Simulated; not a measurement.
# SrH4Pb: one candidate structure

Where does SrH4Pb go from the start given, zircon type (I4_1/amd, No. 141)?

Program: an electronic-structure code. Level of theory: DFT r2SCAN, scalar-relativistic, plane waves, PAW. These are calculated values, not measurements.

### 1 The system as given

Symmetry: I4_1/amd, No. 141, tetragonal system. The conventional cell has a = 7.610 Å, b = 7.610 Å, c = 6.891 Å, α = 90.00°, β = 90.00°, γ = 90.00°. Sr (site symmetry -4m2) has 8 H at 2.45 to 2.62 Å in its first shell of neighbours. Around H (site symmetry m) lie 1 Pb at 1.87 Å and 2 Sr at 2.45 to 2.62 Å. Pb (site symmetry -4m2) is surrounded by 4 H at 1.87 Å.

Coordinates:

```
CELL_PARAMETERS angstrom
-3.80499 3.80499 3.44568
3.80499 -3.80499 3.44568
3.80499 3.80499 -3.44568
ATOMIC_POSITIONS crystal
Sr 0.75000 0.25000 0.50000
Sr 0.00000 0.00000 0.00000
H 0.13680 0.32110 0.81570
H 0.07110 0.75540 0.68430
H 0.50540 0.32110 0.18430
H 0.07110 0.38680 0.31570
H 0.61320 0.92890 0.68430
H 0.67890 0.86320 0.18430
H 0.24460 0.92890 0.31570
H 0.67890 0.49460 0.81570
Pb 0.25000 0.75000 0.50000
Pb 0.50000 0.50000 0.00000
```

### 2 Probe: one point at the start

Input file input.yaml:

```yaml
crystal:
  lattice:
    - [-3.8049877382, 3.8049877382, 3.4456834288]
    - [3.8049877382, -3.8049877382, 3.4456834288]
    - [3.8049877382, 3.8049877382, -3.4456834288]
  atoms:
    - { symbol: Sr, position: [0.75, 0.25, 0.5] }
    - { symbol: Sr, position: [0.0, 0.0, 0.0] }
    - { symbol: H, position: [0.1368, 0.3211, 0.8157] }
    - { symbol: H, position: [0.0711, 0.7554, 0.6843] }
    - { symbol: H, position: [0.5054, 0.3211, 0.1843] }
    - { symbol: H, position: [0.0711, 0.3868, 0.3157] }
    - { symbol: H, position: [0.6132, 0.9289, 0.6843] }
    - { symbol: H, position: [0.6789, 0.8632, 0.1843] }
    - { symbol: H, position: [0.2446, 0.9289, 0.3157] }
    - { symbol: H, position: [0.6789, 0.4946, 0.8157] }
    - { symbol: Pb, position: [0.25, 0.75, 0.5] }
    - { symbol: Pb, position: [0.5, 0.5, 0.0] }
basis:
  ecutwfc: 500
kpoints:
  mp_grid: { grid: [4, 4, 4] }
hamiltonian:
  xc: r2scan
scf:
  occupations: { method: gaussian, width: 0.1 }
  lower_state_search: "off"
output:
  forces: true
  stress: true
  eigenvalues: true
```

The run is started by

```bash
$ dft run input.yaml --threads 1 --pin off --max-ram 2560MiB --backend cpu --events-out ev --progress --plain --runs-dir out
```

Log (excerpt; [...] marks lines left out):

```text
[...]
SCF converged after 7 iterations
Free energy (F): -31076.518395 eV
[...]
E sigma→0 (E₀):  -31076.511256 eV
Entropy (-TS):   -0.014279 eV (-1.190 meV/atom)
Fermi energy:    6.693799 eV
[...]
--- Forces (eV/Å), atoms counted from 1 ---
  atom   1  Sr     0.00000000    -0.00000000     0.00000000
  atom   2  Sr    -0.00000000     0.00000000    -0.00000000
  atom   3  H     -0.00000000    -0.98263115    -1.12858095
  atom   4  H      0.98263115    -0.00000000    -1.12858095
  atom   5  H     -0.00000000     0.98263115    -1.12858095
  atom   6  H     -0.98263115     0.00000000    -1.12858095
  atom   7  H      0.00000000     0.98263115     1.12858095
  atom   8  H      0.98263115    -0.00000000     1.12858095
[...]
--- Stress (GPa, compression-positive) ---
        5.885078       0.000000       0.000000
        0.000000       5.885078       0.000000
        0.000000       0.000000      10.410574
  P = ⅓ Tr σ = 7.3936 GPa (73.936 kbar)
--- Band table (eV; the first three rows and the last of 13) ---
[...]
```

Run time: 16 s. Hardware: 1 thread of Arm Neoverse V2, shared host; peak memory 0.93 GiB.

From the probe: pressure 7.4 GPa, largest force 1.50 eV/Å, gap on this mesh none (metal). Stress or forces are large, so a loose relaxation on a coarse mesh comes first.

(Continued in part 2 of 3.)
